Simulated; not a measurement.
# UB3LYP/6-31G(d) (spherical functions) run of C2H3F2 (SMILES [CH2]C(F)F)

What is the electronic atomisation energy of C2H3F2 at UB3LYP/6-31G* (spherical functions)? 

Program for the calculation: unnamed code.

24 further runs of the same task are left out: 24 set aside as unsound or not needed.

## (1) Starting point

C2H3F2 has 7 atoms, charge 0, and is taken as a doublet. As SMILES, `[CH2]C(F)F`. The coordinates come from a PBE0-D4/def2-TZVP relaxation. This is one conformer, not always the lowest.

Bond lengths: C1–C2 1.473 Å, C2–F3 1.362 Å, C2–F4 1.361 Å, C1–H5 1.081 Å, C1–H6 1.081 Å, C2–H7 1.100 Å. Angles: C1–C2–F3 110.7°, C1–C2–F4 110.7°, F3–C2–F4 107.7°, C1–C2–H7 113.7°, F3–C2–H7 106.8°, F4–C2–H7 106.9°, C2–C1–H5 119.5°, C2–C1–H6 119.4°, H5–C1–H6 120.7°.

## (2) A single-point energy at UB3LYP/6-31G(d) (spherical functions)

in.yaml reads:

```yaml
basis:
  gaussian:
    orbitals: 6-31G_st_-spherical.json
crystal:
  periodic: [false, false, false]
  atoms:
    - {symbol: C, position_ang: [-0.468000, 0.743100, -0.025100]}
    - {symbol: C, position_ang: [0.348800, -0.483100, -0.009500]}
    - {symbol: F, position_ang: [0.499900, -0.944400, 1.262800]}
    - {symbol: F, position_ang: [-0.245800, -1.466400, -0.738900]}
    - {symbol: H, position_ang: [-1.057400, 0.978000, -0.899700]}
    - {symbol: H, position_ang: [-0.376000, 1.451700, 0.785400]}
    - {symbol: H, position_ang: [1.359700, -0.346900, -0.420900]}
magnetization:
  spin_polarized: true
  initial_magnetization: 1
hamiltonian:
  xc: {name: B3LYP}
accuracy: high
output: {orbitals: {seedname: orbitals}}
```

The basis set 6-31G* is read from a file made from the Basis Set Exchange's data (not shown).

Launch:

```
$ dft run in.yaml --threads 1 --pin off --max-ram 3480MiB --events-out events.jsonl --progress --plain --runs-dir runs
```

Log:

```text
Warning: RAYON_NUM_THREADS=1 ignored (pool sized by the plan → 1); use --threads N
Functional definition: B3LYP
  name "B3LYP"
  parameter a0 = 0.2
  parameter ax = 0.72
  parameter ac = 0.81
  exchange = (1 - a0 - ax)*slater_x + ax*b88_x + a0*exact_x
  correlation = (1 - ac)*vwn_rpa_c + ac*lyp_c
1448 factors; integrals over basis functions are off by at most 3.3e-9 eV
mean field evaluation 1: about -7551.9128 eV, gradient 2.5e1 eV
mean field evaluation 2: about -7551.7549 eV, gradient 2.7e1 eV
mean field evaluation 4: about -7554.2495 eV, gradient 1.0e0 eV
mean field evaluation 8: about -7554.4212 eV, gradient 1.1e-1 eV
mean field evaluation 16: about -7554.4213 eV, gradient 4.4e-5 eV
mean field -7554.42131215 eV, -277.6198626507 hartree, gradient 8.5e-8 eV, S^2 0.753572; 0 other end points of the search recorded, 0 dependent functions left out
reference -7554.42133806 eV, -277.6198636031 hartree; 17, 16 occupied and 45, 46 virtual orbitals, 1448 factors
Total energy: -7554.42133806 eV, -277.6198636031 hartree
```

Run time: 7.2 s. Hardware: 1 thread of Arm Neoverse V2, shared host; peak memory 0.24 GiB.

## (3) The C atom at the same level

molecule.yaml reads:

```yaml
crystal:
  periodic: [false, false, false]
  atoms:
    - symbol: C
      position_ang: [0.000000, 0.000000, 0.000000]
basis:
  gaussian: {orbitals: 6-31G_st_-spherical.json}
magnetization: {spin_polarized: true, initial_magnetization: 2}
hamiltonian: {xc: {name: B3LYP}}
accuracy: high
```

The basis set 6-31G* is read from a file made from the Basis Set Exchange's data (not shown).

Launch:

```
$ dft run molecule.yaml --threads 1 --pin off --max-ram 3480MiB --events-out events.jsonl --progress --plain --runs-dir runs
```

Log:

```text
Warning: RAYON_NUM_THREADS=1 ignored (pool sized by the plan → 1); use --threads N
Functional definition: B3LYP
  name "B3LYP"
  parameter a0 = 0.2
  parameter ax = 0.72
  parameter ac = 0.81
  exchange = (1 - a0 - ax)*slater_x + ax*b88_x + a0*exact_x
  correlation = (1 - ac)*vwn_rpa_c + ac*lyp_c
96 factors; integrals over basis functions are off by at most 1.1e-9 eV
mean field evaluation 1: about -1029.7320 eV, gradient 3.6e0 eV
mean field evaluation 2: about -1029.7994 eV, gradient 1.0e0 eV
mean field evaluation 4: about -1029.8062 eV, gradient 2.3e-1 eV
mean field evaluation 8: about -1029.8066 eV, gradient 6.7e-6 eV
mean field -1029.80656969 eV, -37.8446934081 hartree, gradient 9.8e-9 eV, S^2 2.001951; 0 other end points of the search recorded, 0 dependent functions left out
reference -1029.80658741 eV, -37.8446940593 hartree; 4, 2 occupied and 10, 12 virtual orbitals, 96 factors
Total energy: -1029.80658741 eV, -37.8446940593 hartree
```

It took 0.28 s on 1 thread of Arm Neoverse V2, shared host.

## (4) The F atom

run.yaml reads:

```yaml
crystal:
  periodic: [false, false, false]
  atoms:
    - symbol: F
      position_ang: [0.000000, 0.000000, 0.000000]
basis:
  gaussian:
    orbitals: 6-31G_st_-spherical.json
total_charge: 0
magnetization:
  spin_polarized: true
  initial_magnetization: 1
hamiltonian:
  xc: {name: B3LYP}
accuracy: high
```

The basis set 6-31G* is read from a file made from the Basis Set Exchange's data (not shown).

Run the same way, it converges to -99.71458 Eh (log not shown).

## (5) The H atom

molecule.yaml reads:

```yaml
basis:
  gaussian:
    orbitals: "6-31G*"
crystal:
  periodic: [false, false, false]
  atoms:
    - {symbol: H, position_ang: [0.000000, 0.000000, 0.000000]}
magnetization:
  spin_polarized: true
  initial_magnetization: 1
accuracy: high
hamiltonian:
  xc: {name: B3LYP}
```

Run the same way, it converges to -0.50027 Eh (log not shown).

## (6) Summary of results

At UB3LYP/6-31G* (spherical functions):

| quantity | value |
| --- | --- |
| molecule: total energy | -277.61986 Eh |
| molecule: HOMO energy (highest over α and β) | -6.71 eV |
| molecule: LUMO energy (lowest over α and β) | -2.23 eV |
| molecule: ⟨S²⟩ | 0.754 |
| C atom: total energy | -37.84469 Eh |
| C atom: ⟨S²⟩ | 2.002 |
| F atom: total energy | -99.71458 Eh |
| F atom: ⟨S²⟩ | 0.751 |
| H atom: total energy | -0.50027 Eh |
| H atom: ⟨S²⟩ | 0.750 |
| electronic atomisation energy | 27.225 eV |

**Reading.** Taking the molecule apart into free atoms costs 27.23 eV (2627 kJ/mol), before zero-point energy and without spin-orbit coupling.
